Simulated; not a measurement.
# GaP (oS24): the structure under pressure, part 3 of 3

Aim: for GaP (oS24), follow the structure under pressure.

DFT PBE, scalar-relativistic, plane waves, PAW. Earlier steps stand in the parts before.

### 4 Cell and atoms relaxed at 12 GPa

It takes the final geometry of step 3.

input.yaml

```yaml
crystal:
  lattice:
    - [2.4325988819, -2.5203231812, 0.0]
    - [2.4325988819, 2.5203231812, 0.0]
    - [0.0, 0.0, 14.3055886079]
  atoms:
    - { symbol: Ga, position: [0.9178636289, 0.0821363711, 0.5904741337] }
    - { symbol: Ga, position: [0.0821363711, 0.9178636289, 0.4095258663] }
    - { symbol: Ga, position: [0.0821363711, 0.9178636289, 0.0904741337] }
    - { symbol: Ga, position: [0.9178636289, 0.0821363711, 0.9095258663] }
    - { symbol: Ga, position: [0.4361446837, 0.5638553163, 0.25] }
    - { symbol: Ga, position: [0.5638553163, 0.4361446837, 0.75] }
    - { symbol: P, position: [0.5830506283, 0.4169493717, 0.0714876903] }
    - { symbol: P, position: [0.4169493717, 0.5830506283, 0.9285123097] }
    - { symbol: P, position: [0.4169493717, 0.5830506283, 0.5714876903] }
    - { symbol: P, position: [0.5830506283, 0.4169493717, 0.4285123097] }
    - { symbol: P, position: [0.9245655604, 0.0754344396, 0.25] }
    - { symbol: P, position: [0.0754344396, 0.9245655604, 0.75] }
scf:
  occupations: { method: gaussian, width: 0.1 }
output:
  forces: true
  stress: true
  eigenvalues: true
hamiltonian:
  xc: pbe
basis:
  ecutwfc: 500
kpoints:
  mp_grid: { grid: [12, 12, 4] }
relax:
  f_tol: 0.005
  max_steps: 60
  cell: { stress_tol: 0.05, p_target: 12 }
```

On the command line:

```console
$ dft run input.yaml --threads 4 --pin off --max-ram 10240MiB --backend cpu --events-out ev --progress --plain --runs-dir out
```

The program printed:

```text
Warning: RAYON_NUM_THREADS=4 ignored (pool sized by the plan → 4); use --threads N
Engine: dft, x86_64-unknown-linux-gnu
Pseudopotentials: kind: paw
Pseudopotential: Ga, paw, valence charge 13, recommended cutoff 420 eV (normal), Ga.paw
Pseudopotential: P, paw, valence charge 5, recommended cutoff 420 eV (normal), P.paw
Functional definition: PBE
  parameter kappa = 0.804
  parameter beta = 0.06672455060314922
  exchange = pbe_x(kappa = kappa, mu = beta*pi^2/3)
  correlation = pbe_c(beta = beta)
Crystal: 12 atoms, lattice volume = 175.413 Å³
Basis set: ecut = 500 eV, 4465 PW (Γ), exchange–correlation on 54×54×216 points (8 copies of the dense FFT grid, shifted against one another)
Bands: 66, of which v1, the nominal top of the filled ones, is band 54 counted from 1 (53 counted from 0)
Symmetry: 8 space group operations
Space group: Cmcm (ITA 63), of the structure as read, at distance tolerance 5.6e-5 Å
k-points: 129 of 576
Non-local potential: Ga, projectors of the file, l = 0: 2, l = 1: 2, l = 2: 3, l = 3: 1
Non-local potential: P, projectors of the file, l = 0: 2, l = 1: 2, l = 2: 2
PAW form: soft (Blöchl's): semilocal exchange-correlation on the pseudo side does not see the compensation charge
PAW one-centre angular grid: Ga, 590 points (default); XC on 64 Gauss nodes
PAW one-centre angular grid: P, 110 points (default); XC on 64 Gauss nodes
Initial density: superposition of atomic densities (neutral atoms: chi_scale 0, normalization atom), corrected by the library's trained network
Initial wavefunctions: pseudopotential atomic-orbital guess
Functional: x = pbe(κ = 0.804, μ = 0.2195149727645171), c = pbe(β = 0.06672455060314922)
SCF iter   1: F=—  HF=-27231.114484 eV  |F-HF|=—  |Δ(HF+E_count)|=         —  Δρ=2.61e-3  dr2=7.44e-3  ethr=1.77e-3  ⟨swp⟩=8.1  Hψ=36542  notcnv=0  defer=48
preconditioner: auto → Kerker (q_TF=auto, 2.516 Å⁻¹)  [metal: Δε(μ)=0.021 eV  Ē_g=13.992 eV  σ=0.100 eV  W_gap=0.12  n_scr=48 (ndim 8)  ℏωp=29.1 eV  f_vac=0.000  D(μ)=3.12/eV (n_scr^D=8)]
SCF iter   2: F=—  HF=-27231.111889 eV  |F-HF|=—  |Δ(HF+E_count)|=   2.59e-3  Δρ=1.74e-3  dr2=3.09e-3  ethr=6.89e-6  ⟨swp⟩=2.1  Hψ=14745  notcnv=0  defer=88
SCF iter   3: F=—  HF=-27231.112096 eV  |F-HF|=—  |Δ(HF+E_count)|=   2.06e-4  Δρ=7.17e-4  dr2=5.13e-4  ethr=2.86e-6  ⟨swp⟩=2.0  Hψ=14902  notcnv=0  defer=88
SCF iter   4: F=—  HF=-27231.111566 eV  |F-HF|=—  |Δ(HF+E_count)|=   5.29e-4  Δρ=2.12e-4  dr2=6.45e-5  ethr=4.75e-7  ⟨swp⟩=2.0  Hψ=14534  notcnv=0  defer=88
SCF iter   5: F=—  HF=-27231.111495 eV  |F-HF|=—  |Δ(HF+E_count)|=   7.10e-5  Δρ=9.63e-5  dr2=1.86e-5  ethr=5.98e-8  ⟨swp⟩=2.8  Hψ=15110  notcnv=0  defer=88
SCF iter   6: F=—  HF=-27231.111494 eV  |F-HF|=—  |Δ(HF+E_count)|=   8.89e-7  Δρ=3.38e-5  dr2=1.31e-6  ethr=1.72e-8  ⟨swp⟩=2.0  Hψ=14348  notcnv=0  defer=88
SCF iter   7: F=—  HF=-27231.111493 eV  |F-HF|=—  |Δ(HF+E_count)|=   1.36e-6  Δρ=8.17e-6  dr2=1.85e-7  ethr=1.22e-9  ⟨swp⟩=2.0  Hψ=14894  notcnv=0  defer=88
SCF iter   8: F=-27231.111493 eV  HF=-27231.111493 eV  |F-HF|=6.30e-9  |Δ(HF+E_count)|=   1.30e-8  Δρ=2.96e-6  dr2=1.54e-8  ethr=9.26e-11  ⟨swp⟩=9.9  Hψ=36980  notcnv=0
SCF 1 converged in 8 iterations: F = -27231.111493 eV  dr2 = 1.54e-8
relax step   1: F+E_penalty+E_count = -27231.11149300 eV  Δ(F+E_penalty+E_count) = +0.000e0 eV  max|allowed force component| = 2.603e-3 eV/Å  Δτ_max = 0.0000 Å  P = +18.017 GPa  Ω = 175.413 Å³  (8 SCF iters, dr2 threshold 1.00e-7 eV, accepted)
Crystal: 12 atoms, lattice volume = 183.378 Å³
Basis set: ecut = 500 eV, 4685 PW (Γ), exchange–correlation on 54×54×216 points (8 copies of the dense FFT grid, shifted against one another)
Initial density: handed on by an earlier stage of this run
Initial wavefunctions: those handed on with the density
iter 1 solved again at ethr=7.43e-6 eV; its pass at ethr=3.10e-3 eV (dr2=8.03e-3 eV) is discarded
SCF iter   1: F=—  HF=-27231.861271 eV  |F-HF|=—  |Δ(HF+E_count)|=         —  Δρ=3.03e-3  dr2=8.41e-3  ethr=7.43e-6  ⟨swp⟩=2.2  Hψ=47812  notcnv=0
preconditioner: auto → Kerker (q_TF=auto, 2.498 Å⁻¹)  [metal: Δε(μ)=0.006 eV  Ē_g=13.842 eV  σ=0.100 eV  W_gap=0.04  n_scr=48 (ndim 8)  ℏωp=28.5 eV  f_vac=0.000  D(μ)=2.62/eV (n_scr^D=6)]
SCF iter   2: F=—  HF=-27231.860614 eV  |F-HF|=—  |Δ(HF+E_count)|=   6.58e-4  Δρ=1.76e-3  dr2=3.07e-3  ethr=7.43e-6  ⟨swp⟩=1.0  Hψ=8514  notcnv=0
SCF iter   3: F=—  HF=-27231.860645 eV  |F-HF|=—  |Δ(HF+E_count)|=   3.13e-5  Δρ=2.57e-4  dr2=8.72e-5  ethr=2.85e-6  ⟨swp⟩=3.0  Hψ=15782  notcnv=0
SCF iter   4: F=—  HF=-27231.860532 eV  |F-HF|=—  |Δ(HF+E_count)|=   1.13e-4  Δρ=1.58e-4  dr2=3.25e-5  ethr=8.08e-8  ⟨swp⟩=2.0  Hψ=15382  notcnv=0
SCF iter   5: F=—  HF=-27231.860529 eV  |F-HF|=—  |Δ(HF+E_count)|=   2.77e-6  Δρ=3.55e-5  dr2=2.22e-6  ethr=3.01e-8  ⟨swp⟩=2.0  Hψ=15509  notcnv=0
SCF iter   6: F=-27231.860530 eV  HF=-27231.860530 eV  |F-HF|=1.11e-8  |Δ(HF+E_count)|=   5.32e-7  Δρ=1.04e-5  dr2=2.34e-7  ethr=1.11e-9  ⟨swp⟩=7.2  Hψ=37870  notcnv=0
SCF 2 converged in 6 iterations: F = -27231.860530 eV  dr2 = 2.34e-7
relax step   2: F+E_penalty+E_count = -27231.86052997 eV  Δ(F+E_penalty+E_count) = -7.490e-1 eV  max|allowed force component| = 5.437e-2 eV/Å  Δτ_max = 0.0390 Å  P = +12.206 GPa  Ω = 183.378 Å³  energy of the carried Pulay correction = -1.018e-3 eV  (6 SCF iters, dr2 threshold 1.20e-6 eV, accepted)
Crystal: 12 atoms, lattice volume = 183.925 Å³
Basis set: ecut = 500 eV, 4689 PW (Γ), exchange–correlation on 54×54×216 points (8 copies of the dense FFT grid, shifted against one another)
iter 1 solved again at ethr=3.39e-7 eV; its pass at ethr=3.10e-3 eV (dr2=3.66e-4 eV) is discarded
SCF iter   1: F=—  HF=-27231.904453 eV  |F-HF|=—  |Δ(HF+E_count)|=         —  Δρ=6.96e-4  dr2=3.81e-4  ethr=3.39e-7  ⟨swp⟩=3.0  Hψ=39379  notcnv=0
preconditioner: auto → Kerker (q_TF=auto, 2.497 Å⁻¹)  [metal: Δε(μ)=0.011 eV  Ē_g=13.815 eV  σ=0.100 eV  W_gap=0.06  n_scr=48 (ndim 8)  ℏωp=28.5 eV  f_vac=0.000  D(μ)=2.53/eV (n_scr^D=6)]
SCF iter   2: F=—  HF=-27231.904441 eV  |F-HF|=—  |Δ(HF+E_count)|=   1.24e-5  Δρ=3.93e-4  dr2=1.47e-4  ethr=3.39e-7  ⟨swp⟩=1.0  Hψ=8515  notcnv=0
SCF iter   3: F=—  HF=-27231.904441 eV  |F-HF|=—  |Δ(HF+E_count)|=   8.79e-8  Δρ=5.29e-5  dr2=4.02e-6  ethr=1.36e-7  ⟨swp⟩=2.7  Hψ=15601  notcnv=0
SCF iter   4: F=—  HF=-27231.904440 eV  |F-HF|=—  |Δ(HF+E_count)|=   9.49e-8  Δρ=2.35e-5  dr2=5.93e-7  ethr=9.73e-10  ⟨swp⟩=8.9  Hψ=46681  notcnv=0
SCF iter   5: F=-27231.904439 eV  HF=-27231.904439 eV  |F-HF|=5.12e-8  |Δ(HF+E_count)|=   9.44e-7  Δρ=6.02e-6  dr2=1.15e-7  ethr=5.49e-10  ⟨swp⟩=5.5  Hψ=34376  notcnv=0
SCF 3 converged in 5 iterations: F = -27231.904439 eV  dr2 = 1.15e-7
relax step   3: F+E_penalty+E_count = -27231.90443941 eV  Δ(F+E_penalty+E_count) = -4.391e-2 eV  max|allowed force component| = 4.838e-2 eV/Å  Δτ_max = 0.0098 Å  P = +11.914 GPa  Ω = 183.925 Å³  energy of the carried Pulay correction = -1.087e-3 eV  (5 SCF iters, dr2 threshold 1.05e-6 eV, accepted)
[... 12 lines left out ...]
relax step   4: F+E_penalty+E_count = -27231.91597144 eV  Δ(F+E_penalty+E_count) = -1.153e-2 eV  max|allowed force component| = 5.221e-2 eV/Å  Δτ_max = 0.0533 Å  P = +12.384 GPa  Ω = 184.088 Å³  energy of the carried Pulay correction = -1.106e-3 eV  (7 SCF iters, dr2 threshold 1.76e-7 eV, rejected (line search))
[... 14 lines left out ...]
relax step   5: F+E_penalty+E_count = -27231.92104631 eV  Δ(F+E_penalty+E_count) = -1.661e-2 eV  max|allowed force component| = 1.094e-2 eV/Å  Δτ_max = 0.0266 Å  P = +12.007 GPa  Ω = 184.095 Å³  energy of the carried Pulay correction = -1.108e-3 eV  (9 SCF iters, accepted)
[... 11 lines left out ...]
relax step   6: F+E_penalty+E_count = -27231.92570170 eV  Δ(F+E_penalty+E_count) = -4.655e-3 eV  max|allowed force component| = 4.348e-3 eV/Å  Δτ_max = 0.0060 Å  P = +12.006 GPa  Ω = 184.156 Å³  energy of the carried Pulay correction = -1.116e-3 eV  (6 SCF iters, dr2 threshold 2.35e-8 eV, accepted)
Initial wavefunctions: pseudopotential atomic-orbital guess (no wavefunctions were taken with the density)
iter 1 solved again at ethr=6.64e-7 eV; its pass at ethr=3.10e-3 eV (dr2=7.17e-4 eV) is discarded
SCF iter   1: F=—  HF=-27231.926634 eV  |F-HF|=—  |Δ(HF+E_count)|=         —  Δρ=2.07e-4  dr2=2.58e-6  ethr=6.64e-7  ⟨swp⟩=3.0  Hψ=57375  notcnv=0
preconditioner: auto → Kerker (q_TF=auto, 2.496 Å⁻¹)  [metal: Δε(μ)=0.008 eV  Ē_g=13.816 eV  σ=0.100 eV  W_gap=0.05  n_scr=48 (ndim 8)  ℏωp=28.4 eV  f_vac=0.000  D(μ)=2.35/eV (n_scr^D=6)]
SCF iter   2: F=—  HF=-27231.926881 eV  |F-HF|=—  |Δ(HF+E_count)|=   2.47e-4  Δρ=1.10e-4  dr2=1.79e-6  ethr=2.39e-9  ⟨swp⟩=2.0  Hψ=15479  notcnv=0
SCF iter   3: F=—  HF=-27231.926985 eV  |F-HF|=—  |Δ(HF+E_count)|=   1.04e-4  Δρ=2.23e-5  dr2=3.86e-8  ethr=1.66e-9  ⟨swp⟩=2.0  Hψ=15032  notcnv=0
SCF iter   4: F=—  HF=-27231.926990 eV  |F-HF|=—  |Δ(HF+E_count)|=   4.35e-6  Δρ=5.66e-6  dr2=7.18e-9  ethr=3.57e-11  ⟨swp⟩=2.0  Hψ=15576  notcnv=0
SCF iter   5: F=—  HF=-27231.926990 eV  |F-HF|=—  |Δ(HF+E_count)|=   2.98e-7  Δρ=8.12e-7  dr2=2.94e-10  ethr=6.65e-12  ⟨swp⟩=2.0  Hψ=15662  notcnv=0
SCF iter   6: F=-27231.926990 eV  HF=-27231.926990 eV  |F-HF|=3.64e-12  |Δ(HF+E_count)|=   4.97e-9  Δρ=8.57e-8  dr2=1.32e-11  ethr=1.00e-12  ⟨swp⟩=7.4  Hψ=35392  notcnv=0
SCF 7 converged in 6 iterations: F = -27231.926990 eV  dr2 = 1.32e-11
relax step   7: F+E_penalty+E_count = -27231.92699002 eV  Δ(F+E_penalty+E_count) = -1.288e-3 eV  max|allowed force component| = 4.359e-3 eV/Å  Δτ_max = 0.0000 Å  P = +12.012 GPa  Ω = 184.156 Å³  stress off target by 2.34e-2 GPa  SCF on the basis re-selected at this cell (its energy is not comparable with the rows above)  (6 SCF iters)
basis re-selected at this cell: Δ(F+E_penalty+E_count) = -1.288e-3 eV, ΔP = +0.006 GPa vs the last step (what re-selecting the basis moved, of the pressure what is left beyond the Pulay correction that the steps carried, after the strain that the cell walked since its last selection, with what the two solves' SCF thresholds leave and, on support functions, any second-order correction that the steps lacked; it is no measure of the basis error at this ecutwfc). This SCF's stress stands 2.34e-2 GPa from its target on what of the cell is left free (relax.cell.stress_tol is 5.00e-2 GPa) and its largest allowed force component is 4.36e-3 eV/Å (relax.f_tol is 5.00e-3 eV/Å): within both
SCF converged after 6 iterations
Free energy (F): -27231.926990 eV
Harris-Foulkes:  -27231.926990 eV  (|F-HF|=3.64e-12)
Internal energy: -27231.915224 eV  (E = F + TS)
E sigma→0 (E₀):  -27231.921107 eV
Entropy (-TS):   -0.011766 eV (-0.981 meV/atom)
Fermi energy:    11.596644 eV
--- Per-component energies (eV) ---
  E_band       = 42.441626
  E_kinetic    = 1132.896735
  E_local      = -11431.816254  (includes V_loc(G=0)·N_el)
  E_nonlocal   = 2750.464843
  E_hartree    = 5410.419667
  E_xc         = -794.504354
  E_vxc        = -727.165856  (∫ρ·V_xc dr)
  E_paw        = -15343.374070  (= ΣΔE_a)
  E_vpaw       = -2502.776699  (= ΣTr[D̂ρ^β])
  E_aug_tail   = -0.000235  (compensation charges beyond the density's cutoff)
  E_ewald      = -8956.001555
  E_smearing   = -0.011766  (= −TS)
  E_closure    = -0.000000  (closes the sum)
  Σ components = -27231.926990   (vs F -27231.926990, Δ=0.00e0)
--- Forces (eV/Å), atoms counted from 1 ---
  atom   1  Ga    -0.00000000    -0.00299532    -0.00275437
  atom   2  Ga     0.00000000     0.00299532     0.00275437
  atom   3  Ga     0.00000000     0.00299532    -0.00275437
  atom   4  Ga     0.00000000    -0.00299532     0.00275437
  atom   5  Ga     0.00000000     0.00002664    -0.00000000
  atom   6  Ga     0.00000000    -0.00002664     0.00000000
  atom   7  P      0.00000000    -0.00435873     0.00435656
  atom   8  P      0.00000000     0.00435873    -0.00435656
  atom   9  P      0.00000000     0.00435873     0.00435656
  atom  10  P      0.00000000    -0.00435873    -0.00435656
  atom  11  P      0.00000000    -0.00168539     0.00000000
  atom  12  P      0.00000000     0.00168539    -0.00000000
  max |Σ_I F_I| component: 3.47e-18 eV/Å
--- Stress (GPa, compression-positive) ---
       11.991002       0.000000      -0.000000
        0.000000      12.023371       0.000000
       -0.000000       0.000000      12.020950
  P = ⅓ Tr σ = 12.0118 GPa (120.118 kbar)
--- Band table (eV; the first three rows and the last of 129) ---
  k-point 0: bands = ["-3.9571", "-3.9147", "-3.8971", "-3.7700", "-3.7680", "-3.6885", "-3.6810", "-3.6730", "-3.6711", "-3.6635", "-3.6608", "-3.6548", "-3.6452", "-3.6425", "-3.6357", "-3.6353", "-3.6345", "-3.6243", "-3.6220", "-3.6214", "-3.6185", "-3.6006", "-3.5885", "-3.5811", "-3.5759", "-3.5684", "-3.5583", "-3.5497", "-3.5448", "-3.5428", "-3.3498", "-2.9490", "-2.2913", "-0.9499", "-0.1806", "1.7770", "3.9280", "6.7577", "7.2192", "7.6018", "7.7188", "7.9670", "8.0720", "8.1473", "8.3033", "8.4063", "8.6221", "8.6551", "9.4597", "9.7913", "10.0226", "10.1054", "10.2156", "10.6616", "10.9602", "11.1232", "11.9520", "12.8158", "14.5044", "14.5558", "14.5848", "14.9323", "15.6202", "15.9502", "15.9651", "16.2038"]
  k-point 1: bands = ["-3.9539", "-3.9293", "-3.8766", "-3.8075", "-3.7339", "-3.6842", "-3.6836", "-3.6792", "-3.6717", "-3.6677", "-3.6635", "-3.6576", "-3.6407", "-3.6358", "-3.6356", "-3.6347", "-3.6295", "-3.6268", "-3.6220", "-3.6217", "-3.6197", "-3.6077", "-3.5827", "-3.5816", "-3.5767", "-3.5702", "-3.5546", "-3.5489", "-3.5454", "-3.5444", "-3.3133", "-3.0500", "-2.1129", "-1.2667", "0.1988", "1.4620", "4.2979", "6.0023", "7.6079", "7.7503", "7.8521", "7.9209", "7.9969", "8.1877", "8.2121", "8.5908", "8.7585", "8.7884", "9.3002", "9.7002", "9.9149", "10.0017", "10.1739", "10.1803", "11.0691", "11.6946", "11.9037", "13.2354", "13.8591", "14.5710", "14.6991", "14.8500", "15.1863", "15.2992", "16.2663", "16.3403"]
  k-point 2: bands = ["-3.9445", "-3.9445", "-3.8444", "-3.8444", "-3.7062", "-3.7062", "-3.6744", "-3.6744", "-3.6706", "-3.6706", "-3.6682", "-3.6682", "-3.6353", "-3.6353", "-3.6330", "-3.6330", "-3.6250", "-3.6250", "-3.6219", "-3.6219", "-3.6191", "-3.6191", "-3.5797", "-3.5797", "-3.5753", "-3.5753", "-3.5486", "-3.5486", "-3.5470", "-3.5470", "-3.2063", "-3.2063", "-1.7284", "-1.7284", "0.8375", "0.8375", "5.0864", "5.0864", "7.7323", "7.7323", "7.8422", "7.8422", "8.0835", "8.0835", "8.6897", "8.6897", "9.0374", "9.0374", "9.1239", "9.1239", "9.8205", "9.8205", "10.0759", "10.0759", "11.4343", "11.4343", "12.7932", "12.7932", "14.1571", "14.1571", "14.6873", "14.6873", "14.9476", "14.9476", "16.7096", "16.7096"]
  k-point 128: bands = ["-3.9776", "-3.9776", "-3.9237", "-3.9237", "-3.8335", "-3.8335", "-3.7576", "-3.7576", "-3.7204", "-3.7204", "-3.7037", "-3.7037", "-3.6507", "-3.6507", "-3.6333", "-3.6333", "-3.6289", "-3.6289", "-3.5899", "-3.5899", "-3.5501", "-3.5501", "-3.5348", "-3.5348", "-3.5316", "-3.5316", "-3.5306", "-3.5306", "-3.5104", "-3.5104", "-0.0476", "-0.0476", "1.4429", "1.4429", "2.6967", "2.6967", "4.4580", "4.4580", "4.5393", "4.5393", "4.9029", "4.9029", "5.2026", "5.2026", "5.8342", "5.8342", "6.2705", "6.2705", "7.0632", "7.0632", "7.5534", "7.5534", "7.8557", "7.8557", "9.6327", "9.6327", "10.9800", "10.9800", "13.0305", "13.0305", "14.6551", "14.6551", "14.9372", "14.9372", "16.3957", "16.3957"]
--- Relaxed structure (6 steps of the walk, 5 accepted, 1 SCFs on fresh bases) ---
  F+E_penalty+E_count = -27231.92699002 eV   max|allowed force component| = 4.359e-3 eV/Å   (the final SCF, on the basis selected at the relaxed cell)
  cell:  # Å, volume = 184.1556 Å³
    - [2.4697838526506373, -2.546556831223267, 0.0]
    - [2.4697838526506373, 2.546556831223267, 0.0]
    - [0.0, 0.0, 14.640051430965626]
  atoms:
    - { symbol: Ga, position: [0.9272077420303386, 0.0727922579696616, 0.5904071098631848] }
    - { symbol: Ga, position: [0.0727922579696616, 0.9272077420303386, 0.4095928901368153] }
    - { symbol: Ga, position: [0.0727922579696616, 0.9272077420303386, 0.09040710986318465] }
    - { symbol: Ga, position: [0.9272077420303386, 0.0727922579696616, 0.9095928901368155] }
    - { symbol: Ga, position: [0.44700667443183695, 0.5529933255681629, 0.25000000000000006] }
    - { symbol: Ga, position: [0.5529933255681629, 0.44700667443183695, 0.7500000000000002] }
    - { symbol: P, position: [0.5734339417165899, 0.4265660582834103, 0.07123276585842572] }
    - { symbol: P, position: [0.4265660582834103, 0.5734339417165899, 0.9287672341415744] }
    - { symbol: P, position: [0.4265660582834103, 0.5734339417165899, 0.5712327658584258] }
    - { symbol: P, position: [0.5734339417165899, 0.4265660582834103, 0.42876723414157436] }
    - { symbol: P, position: [0.938379219167895, 0.061620780832105204, 0.25000000000000006] }
    - { symbol: P, position: [0.061620780832105204, 0.938379219167895, 0.7500000000000002] }
```

Wall time 4.6 min (4 threads of Intel Xeon at 2.70GHz, shared host); peak memory 1.7 GiB.

The steps of the relaxation:

```csv
step,energy from step 1 (eV/cell),largest force component (eV/Å),pressure (GPa),volume (Å³)
1,0.0000,0.0026,18.02,175.41
2,-0.7490,0.0544,12.21,183.38
3,-0.7929,0.0484,11.91,183.93
4,-0.8045,0.0522,12.38,184.09
5,-0.8096,0.0109,12.01,184.10
6,-0.8142,0.0043,12.01,184.16
7,-0.8155,0.0044,12.01,184.16
```

Step 1 is the start. Step 7 repeats the geometry before it on a plane-wave basis chosen anew for that cell, so its energy need not be comparable with the rows above. Step 4 was tried and not accepted.

Lengths and angles in the start's conventional setting:

«Before» is this run's own start.

|  | before | after | change |
| --- | --- | --- | --- |
| a (Å) | 4.865 | 4.940 | +1.5 % |
| b (Å) | 5.041 | 5.093 | +1.0 % |
| c (Å) | 14.306 | 14.640 | +2.3 % |
| volume (Å³/atom) | 14.62 | 15.35 | +5.0 % |
| shortest distance (Å) | 2.210 | 2.216 | +0.3 % |
| space group (0.01 Å) | Cmcm | Cmcm | same |

The run keeps the 8 symmetry operations of the start, so it could not have lowered the symmetry.

### 5 Summary of results

This closing draws on all 3 parts.

```
step  volume (Å³/atom)  pressure (GPa)  energy above the lowest (meV/atom)  gap on the mesh (eV)     time
   2             13.95            24.0                               154.5                  0.00  5.2 min
   3             14.62            18.0                                68.1                  0.00  8.1 min
   4             15.35            12.0                                 0.0                  0.00  4.6 min
```

In words: From 12 to 24 GPa the volume falls by 9.1 %; both ends are metals on the mesh. The space group stays Cmcm, which the runs' symmetry holds.
